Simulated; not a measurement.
# HfH: a trial structure relaxed, part 2 of 2

The task: take a trial cell of HfH to zero force and stress.

DFT PBE, scalar-relativistic, plane waves, PAW. The steps go on from the part before.

### Step 4. Relaxation on the finer mesh

The end of the coarse run is made exact in the group found at a tolerance of 0.06 Å and reduced to its primitive cell.

input.yaml reads:

```yaml
crystal:
  lattice:
    - [2.9193206793, 0.0, 0.0]
    - [0.0, 2.9193206793, 0.0]
    - [0.0, 0.0, 2.9193206793]
  atoms:
    - { symbol: Hf, position: [0.0, 0.0, 0.0] }
    - { symbol: H, position: [0.5, 0.5, 0.5] }
basis:
  ecutwfc: 420
kpoints:
  mp_grid: { grid: [18, 18, 18] }
hamiltonian:
  xc: pbe
scf:
  occupations: { method: gaussian, width: 0.1 }
output:
  forces: true
  stress: true
  eigenvalues: true
relax:
  adjacent_minimum: "off"
  f_tol: 0.01
  max_steps: 80
  cell: { stress_tol: 0.05 }
```

Run with:

```sh
> dft run input.yaml --threads 1 --pin off --max-ram 2560MiB --backend cpu --events-out ev --progress --plain --runs-dir out
```

Log:

```text
Warning: RAYON_NUM_THREADS=1 ignored (pool sized by the plan → 1); use --threads N
Engine: dft, aarch64-unknown-linux-gnu
Pseudopotentials: kind: paw
Pseudopotential: Hf, paw, valence charge 26, recommended cutoff 420 eV (normal), Hf.paw
Pseudopotential: H, paw, valence charge 1, recommended cutoff 420 eV (normal), H.paw
Functional definition: PBE
  parameter kappa = 0.804
  parameter beta = 0.06672455060314922
  exchange = pbe_x(kappa = kappa, mu = beta*pi^2/3)
  correlation = pbe_c(beta = beta)
Crystal: 2 atoms, lattice volume = 24.880 Å³
Basis set: ecut = 420 eV, 461 PW (Γ), exchange–correlation on 40×40×40 points (8 copies of the dense FFT grid, shifted against one another)
Bands: 18, of which v1, the nominal top of the filled ones, is band 14 counted from 1 (13 counted from 0)
Symmetry: 48 space group operations
Space group: Pm-3m (ITA 221), of the structure as read, at distance tolerance 2.9e-5 Å
k-points: 220 of 5832
Non-local potential: Hf, projectors of the file, l = 0: 3, l = 1: 2, l = 2: 2, l = 3: 3
Non-local potential: H, projectors of the file, l = 0: 2, l = 1: 1
PAW form: soft (Blöchl's): semilocal exchange-correlation on the pseudo side does not see the compensation charge
PAW one-centre angular grid: Hf, 590 points (default); XC on 64 Gauss nodes
PAW one-centre angular grid: H, 110 points (default); XC on 64 Gauss nodes
Initial density: superposition of atomic densities (neutral atoms: chi_scale 0, normalization atom), corrected by the library's trained network
Initial wavefunctions: pseudopotential atomic-orbital guess
Functional: x = pbe(κ = 0.804, μ = 0.2195149727645171), c = pbe(β = 0.06672455060314922)
SCF iter   1: F=—  HF=-15736.475448 eV  |F-HF|=—  |Δ(HF+E_count)|=         —  Δρ=2.50e-3  dr2=7.07e-4  ethr=1.77e-3  ⟨swp⟩=5.1  Hψ=16954  notcnv=0
preconditioner: auto → none  [metal: Δε(μ)=0.028 eV  Ē_g=18.318 eV  σ=0.100 eV  W_gap=0.16  n_scr=6 (ndim 8)  ℏωp=37.2 eV  f_vac=0.000  D(μ)=0.84/eV (n_scr^D=6)  sad-step TF]
SCF iter   2: F=—  HF=-15736.475628 eV  |F-HF|=—  |Δ(HF+E_count)|=   1.80e-4  Δρ=1.51e-3  dr2=2.68e-4  ethr=2.62e-6  ⟨swp⟩=2.2  Hψ=7886  notcnv=0
SCF iter   3: F=—  HF=-15736.475808 eV  |F-HF|=—  |Δ(HF+E_count)|=   1.79e-4  Δρ=1.48e-4  dr2=4.01e-6  ethr=9.94e-7  ⟨swp⟩=2.0  Hψ=6002  notcnv=0
SCF iter   4: F=—  HF=-15736.475814 eV  |F-HF|=—  |Δ(HF+E_count)|=   5.68e-6  Δρ=1.25e-4  dr2=1.79e-6  ethr=1.48e-8  ⟨swp⟩=3.1  Hψ=8025  notcnv=0
SCF iter   5: F=—  HF=-15736.475815 eV  |F-HF|=—  |Δ(HF+E_count)|=   1.58e-6  Δρ=3.78e-5  dr2=2.92e-7  ethr=6.62e-9  ⟨swp⟩=2.1  Hψ=6109  notcnv=0
SCF iter   6: F=-15736.475815 eV  HF=-15736.475815 eV  |F-HF|=1.30e-8  |Δ(HF+E_count)|=   2.35e-7  Δρ=6.10e-6  dr2=8.59e-9  ethr=3.70e-10  ⟨swp⟩=7.0  Hψ=20498  notcnv=0
SCF 1 converged in 6 iterations: F = -15736.475815 eV  dr2 = 8.59e-9
relax step   1: F+E_penalty+E_count = -15736.47581495 eV  Δ(F+E_penalty+E_count) = +0.000e0 eV  max|allowed force component| = 1.906e-30 eV/Å  Δτ_max = 0.0000 Å  P = -1.554 GPa  Ω = 24.880 Å³  (6 SCF iters, dr2 threshold 1.00e-7 eV, accepted)
Crystal: 2 atoms, lattice volume = 23.977 Å³
Initial density: handed on by an earlier stage of this run
Initial wavefunctions: those handed on with the density
iter 1 solved again at ethr=2.40e-6 eV; its pass at ethr=3.10e-3 eV (dr2=6.48e-4 eV) is discarded
SCF iter   1: F=—  HF=-15736.474358 eV  |F-HF|=—  |Δ(HF+E_count)|=         —  Δρ=2.19e-3  dr2=6.13e-4  ethr=2.40e-6  ⟨swp⟩=1.7  Hψ=22069  notcnv=0
preconditioner: auto → none  [metal: Δε(μ)=0.013 eV  Ē_g=18.379 eV  σ=0.100 eV  W_gap=0.07  n_scr=6 (ndim 8)  ℏωp=37.9 eV  f_vac=0.000  D(μ)=0.81/eV (n_scr^D=6)]
SCF iter   2: F=—  HF=-15736.474153 eV  |F-HF|=—  |Δ(HF+E_count)|=   2.05e-4  Δρ=6.11e-4  dr2=5.98e-5  ethr=2.27e-6  ⟨swp⟩=2.0  Hψ=6948  notcnv=0
SCF iter   3: F=—  HF=-15736.474168 eV  |F-HF|=—  |Δ(HF+E_count)|=   1.46e-5  Δρ=3.77e-4  dr2=1.49e-5  ethr=2.22e-7  ⟨swp⟩=2.0  Hψ=6072  notcnv=0
SCF iter   4: F=—  HF=-15736.474173 eV  |F-HF|=—  |Δ(HF+E_count)|=   5.21e-6  Δρ=1.26e-4  dr2=1.51e-6  ethr=5.52e-8  ⟨swp⟩=2.4  Hψ=5834  notcnv=0
SCF iter   5: F=—  HF=-15736.474174 eV  |F-HF|=—  |Δ(HF+E_count)|=   1.47e-6  Δρ=2.26e-5  dr2=9.84e-8  ethr=7.41e-10  ⟨swp⟩=3.9  Hψ=18944  notcnv=0
SCF iter   6: F=-15736.474174 eV  HF=-15736.474174 eV  |F-HF|=7.79e-10  |Δ(HF+E_count)|=   2.09e-8  Δρ=3.02e-6  dr2=1.19e-9  ethr=3.64e-10  ⟨swp⟩=4.9  Hψ=15333  notcnv=0
SCF 2 converged in 6 iterations: F = -15736.474174 eV  dr2 = 1.19e-9
relax step   2: F+E_penalty+E_count = -15736.47417427 eV  Δ(F+E_penalty+E_count) = +1.641e-3 eV  max|allowed force component| = 9.861e-32 eV/Å  Δτ_max = 0.0000 Å  P = +2.448 GPa  Ω = 23.977 Å³  energy of the carried Pulay correction = +5.447e-4 eV  (6 SCF iters, dr2 threshold 2.00e-7 eV, rejected (line search))
Crystal: 2 atoms, lattice volume = 24.521 Å³
iter 1 solved again at ethr=8.03e-7 eV; its pass at ethr=3.10e-3 eV (dr2=2.17e-4 eV) is discarded
SCF iter   1: F=—  HF=-15736.477895 eV  |F-HF|=—  |Δ(HF+E_count)|=         —  Δρ=1.34e-3  dr2=2.41e-4  ethr=8.03e-7  ⟨swp⟩=1.8  Hψ=21981  notcnv=0
preconditioner: auto → none  [metal: Δε(μ)=0.025 eV  Ē_g=18.377 eV  σ=0.100 eV  W_gap=0.14  n_scr=6 (ndim 8)  ℏωp=37.5 eV  f_vac=0.000  D(μ)=0.83/eV (n_scr^D=6)]
SCF iter   2: F=—  HF=-15736.477815 eV  |F-HF|=—  |Δ(HF+E_count)|=   7.93e-5  Δρ=3.73e-4  dr2=2.32e-5  ethr=8.03e-7  ⟨swp⟩=2.0  Hψ=6950  notcnv=0
SCF iter   3: F=—  HF=-15736.477839 eV  |F-HF|=—  |Δ(HF+E_count)|=   2.39e-5  Δρ=2.31e-4  dr2=5.80e-6  ethr=8.59e-8  ⟨swp⟩=2.0  Hψ=6081  notcnv=0
SCF iter   4: F=—  HF=-15736.477840 eV  |F-HF|=—  |Δ(HF+E_count)|=   3.28e-7  Δρ=7.88e-5  dr2=6.14e-7  ethr=2.15e-8  ⟨swp⟩=2.3  Hψ=5624  notcnv=0
SCF iter   5: F=—  HF=-15736.477842 eV  |F-HF|=—  |Δ(HF+E_count)|=   2.68e-6  Δρ=1.44e-5  dr2=4.15e-8  ethr=2.28e-9  ⟨swp⟩=2.0  Hψ=6935  notcnv=0
SCF iter   6: F=—  HF=-15736.477842 eV  |F-HF|=—  |Δ(HF+E_count)|=   9.07e-9  Δρ=2.00e-6  dr2=5.76e-10  ethr=1.54e-10  ⟨swp⟩=2.0  Hψ=6904  notcnv=0
SCF iter   7: F=-15736.477842 eV  HF=-15736.477842 eV  |F-HF|=5.46e-12  |Δ(HF+E_count)|=  4.64e-10  Δρ=1.41e-7  dr2=2.31e-12  ethr=1.00e-12  ⟨swp⟩=5.1  Hψ=22637  notcnv=0
SCF 3 converged in 7 iterations: F = -15736.477842 eV  dr2 = 2.31e-12
relax step   3: F+E_penalty+E_count = -15736.47784231 eV  Δ(F+E_penalty+E_count) = -2.027e-3 eV  max|allowed force component| = 1.048e-31 eV/Å  Δτ_max = 0.0000 Å  P = -0.049 GPa  Ω = 24.521 Å³  energy of the carried Pulay correction = +2.139e-4 eV  (7 SCF iters, accepted)
Initial wavefunctions: pseudopotential atomic-orbital guess (no wavefunctions were taken with the density)
iter 1 solved again at ethr=1.57e-9 eV; its pass at ethr=3.10e-3 eV (dr2=4.24e-7 eV) is discarded
SCF iter   1: F=—  HF=-15736.477599 eV  |F-HF|=—  |Δ(HF+E_count)|=         —  Δρ=2.98e-5  dr2=2.61e-8  ethr=1.57e-9  ⟨swp⟩=4.3  Hψ=31717  notcnv=0
preconditioner: auto → none  [metal: Δε(μ)=0.025 eV  Ē_g=18.352 eV  σ=0.100 eV  W_gap=0.14  n_scr=6 (ndim 8)  ℏωp=37.5 eV  f_vac=0.000  D(μ)=0.83/eV (n_scr^D=6)]
SCF iter   2: F=—  HF=-15736.477633 eV  |F-HF|=—  |Δ(HF+E_count)|=   3.39e-5  Δρ=1.69e-5  dr2=1.99e-8  ethr=9.65e-11  ⟨swp⟩=2.8  Hψ=7433  notcnv=0
SCF iter   3: F=—  HF=-15736.477633 eV  |F-HF|=—  |Δ(HF+E_count)|=   1.37e-8  Δρ=9.30e-6  dr2=2.44e-9  ethr=7.37e-11  ⟨swp⟩=2.0  Hψ=6907  notcnv=0
SCF iter   4: F=—  HF=-15736.477633 eV  |F-HF|=—  |Δ(HF+E_count)|=   1.22e-8  Δρ=2.98e-6  dr2=2.64e-10  ethr=9.02e-12  ⟨swp⟩=2.7  Hψ=6083  notcnv=0
SCF iter   5: F=-15736.477633 eV  HF=-15736.477633 eV  |F-HF|=4.37e-11  |Δ(HF+E_count)|=   1.50e-9  Δρ=5.24e-7  dr2=8.92e-12  ethr=1.00e-12  ⟨swp⟩=5.0  Hψ=21416  notcnv=0
SCF 4 converged in 5 iterations: F = -15736.477633 eV  dr2 = 8.92e-12
relax step   4: F+E_penalty+E_count = -15736.47763290 eV  Δ(F+E_penalty+E_count) = +2.094e-4 eV  max|allowed force component| = 1.007e-31 eV/Å  Δτ_max = 0.0000 Å  P = -0.054 GPa  Ω = 24.521 Å³  stress off target by 5.36e-2 GPa  SCF on the basis re-selected at this cell (its energy is not comparable with the rows above)  (5 SCF iters)
basis re-selected at this cell: Δ(F+E_penalty+E_count) = +2.094e-4 eV, ΔP = -0.005 GPa vs the last step (what re-selecting the basis moved, of the pressure what is left beyond the Pulay correction that the steps carried, after the strain that the cell walked since its last selection, with what the two solves' SCF thresholds leave and, on support functions, any second-order correction that the steps lacked; it is no measure of the basis error at this ecutwfc). This SCF's stress stands 5.36e-2 GPa from its target on what of the cell is left free (relax.cell.stress_tol is 5.00e-2 GPa) and its largest allowed force component is 1.01e-31 eV/Å (relax.f_tol is 1.00e-2 eV/Å): not within both, so this SCF does not close the relaxation
Crystal: 2 atoms, lattice volume = 24.509 Å³
iter 1 solved again at ethr=1.62e-10 eV; its pass at ethr=3.10e-3 eV (dr2=4.37e-8 eV) is discarded
SCF iter   1: F=—  HF=-15736.477609 eV  |F-HF|=—  |Δ(HF+E_count)|=         —  Δρ=3.02e-5  dr2=1.21e-7  ethr=1.62e-10  ⟨swp⟩=2.9  Hψ=21880  notcnv=0
preconditioner: auto → none  [metal: Δε(μ)=0.026 eV  Ē_g=18.352 eV  σ=0.100 eV  W_gap=0.14  n_scr=6 (ndim 8)  ℏωp=37.5 eV  f_vac=0.000  D(μ)=0.83/eV (n_scr^D=6)]
SCF iter   2: F=—  HF=-15736.477643 eV  |F-HF|=—  |Δ(HF+E_count)|=   3.39e-5  Δρ=8.48e-6  dr2=1.18e-8  ethr=1.62e-10  ⟨swp⟩=2.0  Hψ=6969  notcnv=0
SCF iter   3: F=-15736.477643 eV  HF=-15736.477643 eV  |F-HF|=5.64e-11  |Δ(HF+E_count)|=   3.75e-9  Δρ=5.26e-6  dr2=2.96e-9  ethr=2.66e-11  ⟨swp⟩=4.9  Hψ=15090  notcnv=0
SCF 5 converged in 3 iterations: F = -15736.477643 eV  dr2 = 2.96e-9
relax step   5: F+E_penalty+E_count = -15736.47764256 eV  Δ(F+E_penalty+E_count) = -9.661e-6 eV  max|allowed force component| = 8.423e-32 eV/Å  Δτ_max = 0.0000 Å  P = +0.001 GPa  Ω = 24.509 Å³  energy of the carried Pulay correction = +7.602e-6 eV  (3 SCF iters, dr2 threshold 7.18e-9 eV, accepted)
iter 1 solved again at ethr=1.44e-9 eV; its pass at ethr=3.10e-3 eV (dr2=3.89e-7 eV) is discarded
SCF iter   1: F=—  HF=-15736.477596 eV  |F-HF|=—  |Δ(HF+E_count)|=         —  Δρ=5.35e-6  dr2=2.91e-9  ethr=1.44e-9  ⟨swp⟩=4.3  Hψ=31756  notcnv=0
preconditioner: auto → none  [metal: Δε(μ)=0.026 eV  Ē_g=18.353 eV  σ=0.100 eV  W_gap=0.14  n_scr=6 (ndim 8)  ℏωp=37.5 eV  f_vac=0.000  D(μ)=0.83/eV (n_scr^D=6)]
SCF iter   2: F=—  HF=-15736.477630 eV  |F-HF|=—  |Δ(HF+E_count)|=   3.40e-5  Δρ=2.66e-6  dr2=6.57e-10  ethr=1.08e-11  ⟨swp⟩=2.1  Hψ=6987  notcnv=0
SCF iter   3: F=—  HF=-15736.477630 eV  |F-HF|=—  |Δ(HF+E_count)|=  8.99e-10  Δρ=5.25e-7  dr2=6.71e-11  ethr=2.43e-12  ⟨swp⟩=2.0  Hψ=6924  notcnv=0
SCF iter   4: F=—  HF=-15736.477630 eV  |F-HF|=—  |Δ(HF+E_count)|=  5.46e-11  Δρ=4.67e-7  dr2=3.06e-11  ethr=1.00e-12  ⟨swp⟩=7.1  Hψ=21648  notcnv=0
SCF iter   5: F=-15736.477630 eV  HF=-15736.477630 eV  |F-HF|=1.82e-12  |Δ(HF+E_count)|=  2.73e-11  Δρ=1.32e-7  dr2=2.63e-12  ethr=1.00e-12  ⟨swp⟩=5.7  Hψ=17950  notcnv=0
SCF 6 converged in 5 iterations: F = -15736.477630 eV  dr2 = 2.63e-12
relax step   6: F+E_penalty+E_count = -15736.47762969 eV  Δ(F+E_penalty+E_count) = +1.287e-5 eV  max|allowed force component| = 4.930e-32 eV/Å  Δτ_max = 0.0000 Å  P = +0.001 GPa  Ω = 24.509 Å³  stress off target by 1.03e-3 GPa  SCF on the basis re-selected at this cell (its energy is not comparable with the rows above)  (5 SCF iters)
basis re-selected at this cell: Δ(F+E_penalty+E_count) = +1.287e-5 eV, ΔP = +0.000 GPa vs the last step (what re-selecting the basis moved, of the pressure what is left beyond the Pulay correction that the steps carried, after the strain that the cell walked since its last selection, with what the two solves' SCF thresholds leave and, on support functions, any second-order correction that the steps lacked; it is no measure of the basis error at this ecutwfc). This SCF's stress stands 1.03e-3 GPa from its target on what of the cell is left free (relax.cell.stress_tol is 5.00e-2 GPa) and its largest allowed force component is 4.93e-32 eV/Å (relax.f_tol is 1.00e-2 eV/Å): within both
SCF converged after 5 iterations
Free energy (F): -15736.477630 eV
Harris-Foulkes:  -15736.477630 eV  (|F-HF|=1.82e-12)
Internal energy: -15736.473460 eV  (E = F + TS)
E sigma→0 (E₀):  -15736.475545 eV
Entropy (-TS):   -0.004170 eV (-2.085 meV/atom)
Fermi energy:    18.722897 eV
--- Per-component energies (eV) ---
  E_band       = 19.630796
  E_kinetic    = 440.390762
  E_local      = -5342.574672  (includes V_loc(G=0)·N_el)
  E_nonlocal   = -1242.965776
  E_hartree    = 2511.706211
  E_xc         = -309.918661
  E_vxc        = -279.037593  (∫ρ·V_xc dr)
  E_paw        = -6928.628539  (= ΣΔE_a)
  E_vpaw       = 1420.406706  (= ΣTr[D̂ρ^β])
  E_aug_tail   = -0.000911  (compensation charges beyond the density's cutoff)
  E_ewald      = -4864.481874
  E_smearing   = -0.004170  (= −TS)
  E_closure    = -0.000000  (closes the sum)
  Σ components = -15736.477630   (vs F -15736.477630, Δ=0.00e0)
--- Forces (eV/Å), atoms counted from 1 ---
  atom   1  Hf     0.00000000     0.00000000    -0.00000000
  atom   2  H     -0.00000000    -0.00000000     0.00000000
  max |Σ_I F_I| component: 3.29e-32 eV/Å
--- Stress (GPa, compression-positive) ---
        0.001029      -0.000000      -0.000000
       -0.000000       0.001029       0.000000
       -0.000000       0.000000       0.001029
  P = ⅓ Tr σ = 0.0010 GPa (0.010 kbar)
--- Band table (eV; the first three rows and the last of 220) ---
  k-point 0: bands = ["-43.0731", "-11.3415", "-11.3415", "-11.3415", "6.9980", "6.9980", "6.9980", "7.0269", "7.0561", "7.0561", "7.0561", "9.2874", "16.9395", "16.9395", "24.9655", "24.9655", "24.9655", "25.4681"]
  k-point 1: bands = ["-43.0712", "-11.3734", "-11.3388", "-11.3388", "6.9970", "6.9989", "6.9989", "7.0265", "7.0526", "7.0569", "7.0569", "9.3627", "16.9653", "17.0097", "24.7509", "24.7509", "24.9775", "25.1877"]
  k-point 2: bands = ["-43.0657", "-11.4643", "-11.3311", "-11.3311", "6.9944", "7.0016", "7.0016", "7.0253", "7.0429", "7.0592", "7.0592", "9.5839", "17.0407", "17.1937", "24.2235", "24.2235", "24.5565", "25.0122"]
  k-point 219: bands = ["-42.8890", "-12.0512", "-12.0512", "-12.0512", "6.9449", "7.0157", "7.0157", "7.0157", "7.0562", "7.0562", "7.0562", "16.2341", "16.5612", "16.5612", "16.5612", "27.5973", "27.5973", "28.1124"]
--- Relaxed structure (4 steps of the walk, 3 accepted, 2 SCFs on fresh bases) ---
  F+E_penalty+E_count = -15736.47762969 eV   max|allowed force component| = 4.930e-32 eV/Å   (the final SCF, on the basis selected at the relaxed cell)
  cell:  # Å, volume = 24.5086 Å³
    - [2.9047327431026457, 8.9876730738071e-34, -1.2839532962581572e-34]
    - [8.9876730738071e-34, 2.9047327431026457, 0.0]
    - [0.0, 0.0, 2.9047327431026457]
  atoms:
    - { symbol: Hf, position: [-7.03137312699406e-48, -4.9805559649541245e-49, -3.906318403885588e-50] }
    - { symbol: H, position: [0.5, 0.5, 0.5] }
```

It took 34 s on 1 thread of Arm Neoverse V1, shared host; peak memory 0.38 GiB.

The steps of the relaxation:

| step | energy from step 1 (eV/cell) | largest force component (eV/Å) | pressure (GPa) | volume (Å³) |
| --- | --- | --- | --- | --- |
| 1 | 0.0000 | 0.0000 | -1.55 | 24.88 |
| 2 | 0.0016 | 0.0000 | 2.45 | 23.98 |
| 3 | -0.0020 | 0.0000 | -0.05 | 24.52 |
| 4 | -0.0018 | 0.0000 | -0.05 | 24.52 |
| 5 | -0.0018 | 0.0000 | 0.00 | 24.51 |
| 6 | -0.0018 | 0.0000 | 0.00 | 24.51 |

Step 1 is the start. Steps 4, 6 each repeat the geometry before them on a plane-wave basis chosen anew, so the energy can jump there without any move. Step 2 was tried and not accepted.

|  | before | after | change |
| --- | --- | --- | --- |
| a (Å) | 2.919 | 2.905 | -0.5 % |
| b (Å) | 2.919 | 2.905 | -0.5 % |
| c (Å) | 2.919 | 2.905 | -0.5 % |
| volume (Å³/atom) | 12.44 | 12.25 | -1.5 % |
| shortest distance (Å) | 2.528 | 2.516 | -0.5 % |
| space group (0.01 Å) | Pm-3m | Pm-3m | same |

Forces and stress were held to the start's 48 operations: a distortion of lower symmetry was not tested.

### Step 5. A further run, with the input changed

Changes to input.yaml since step 4:

```diff
@@ -14,8 +14,10 @@
   xc: pbe
+  hubbard: { sites: [{ species: Hf, l: f, u_eff: 30.0 }] }
 scf:
   occupations: { method: gaussian, width: 0.1 }
+  max_iter: 80
 output:
   forces: true
+  eigenvalues: true
   stress: true
-  eigenvalues: true
 relax:
```

Run with:

```sh
> dft run input.yaml --threads 1 --pin off --max-ram 2560MiB --backend cpu --events-out ev --progress --plain --runs-dir out
```

Log, shortened:

```text
Warning: RAYON_NUM_THREADS=1 ignored (pool sized by the plan → 1); use --threads N
[...]
Hf: projections on atomic orbitals take those of the free atom [Kr 4d10] 4f14 5s2 5p6 5d2 6s2, of charge +0.00 (hamiltonian.pseudopotentials.projection_atoms); the dataset's partial waves leave at most 4.9e-5 of an orbital's norm unspanned inside its sphere
H: projections on atomic orbitals take those of the free atom 1s1, of charge +0.00 (hamiltonian.pseudopotentials.projection_atoms); the dataset's partial waves leave at most 1.2e-11 of an orbital's norm unspanned inside its sphere
[...]
Pseudopotentials: kind: paw
Pseudopotential: Hf, paw, valence charge 26, recommended cutoff 420 eV (normal), Hf.paw
Pseudopotential: H, paw, valence charge 1, recommended cutoff 420 eV (normal), H.paw
Functional definition: PBE
[...]
Crystal: 2 atoms, lattice volume = 24.880 Å³
[...]
       -0.000000      -0.015826      -0.000000
        0.000000      -0.000000      -0.015826
  P = ⅓ Tr σ = -0.0158 GPa (-0.158 kbar)
--- Band table (eV; the first three rows and the last of 220) ---
  k-point 0: bands = ["-43.1896", "-11.4886", "-11.4886", "-11.4886", "-8.0654", "-8.0654", "-8.0654", "-8.0386", "-7.9930", "-7.9930", "-7.9930", "9.1767", "16.8166", "16.8166", "24.7835", "24.7835", "24.7835", "25.2511"]
[...]
Occupation matrices written to <dir>
--- Relaxed structure (3 steps of the walk, 2 accepted, 1 SCFs on fresh bases) ---
  F+E_penalty+E_count = -15736.44434754 eV   max|allowed force component| = 1.941e-31 eV/Å   (the final SCF, on the basis selected at the relaxed cell)
  cell:  # Å, volume = 24.6897 Å³
    - [2.911868111923705, -1.2839532962581572e-34, -3.209883240645393e-35]
    - [9.62964972193618e-35, 2.911868111923705, 1.6049416203226965e-35]
    - [-3.209883240645393e-35, 0.0, 2.911868111923705]
  atoms:
    - { symbol: Hf, position: [-1.5625273615542351e-49, -1.5625273615542351e-49, -3.1250547231084703e-49] }
    - { symbol: H, position: [0.5, 0.5, 0.5] }
```

Run time: 34 s. Hardware: 1 thread of Arm Neoverse V1, shared host; peak memory 0.41 GiB.

### Step 6. Checking the result

The program finished normally, with warnings (filled band counts differ across k points). Convergence says nothing about whether the input makes sense.

In the input, hamiltonian.hubbard.sites is [{species: Hf, l: f, u_eff: 30.0}]. 

To undo it: delete hamiltonian.hubbard.sites.

```csv
run,ending,energy change,pressure (GPa),gap (eV),force (eV/Å),cycles,time
step 4,converged,0,0.0,0.00,0.00,-,34 s
altered,converged,+16.6 meV/atom (U changed: no physical gain or loss),0.0,0.00,0.00,-,34 s
```

Changing the Hubbard U moves the energy by +16.6 meV/atom, and the final volume goes from 24.51 to 24.69 Å³. The U term adds an energy of its own, so the shift says nothing about which run is better.

### Step 7. What came out

What follows sums up all 2 parts. Changes of volume or cell count from the first structure of part 1.

| quantity | value |
| --- | --- |
| symmetry at the end (tolerance 0.05 Å) | space group Pm-3m (No. 221) |
| conventional cell | a = 2.905 Å, b = 2.905 Å, c = 2.905 Å, α = 90.00°, β = 90.00°, γ = 90.00° |
| volume | 12.25 Å³/atom |
| energy over the elements (uncorrected; H, N, O, F and Cl as molecules) | +0.38 eV/atom |
| gap on the mesh | none (metal) |

What this shows: The space group Pm-3m (No. 221) is kept, and the volume per atom shrinks by 7.1 % from the first guess. With a positive formation energy it can't be a ground state. No finished test with a distortion of lower symmetry is shown, so the end may be a saddle point. The runs treat Hf without spin-orbit coupling.
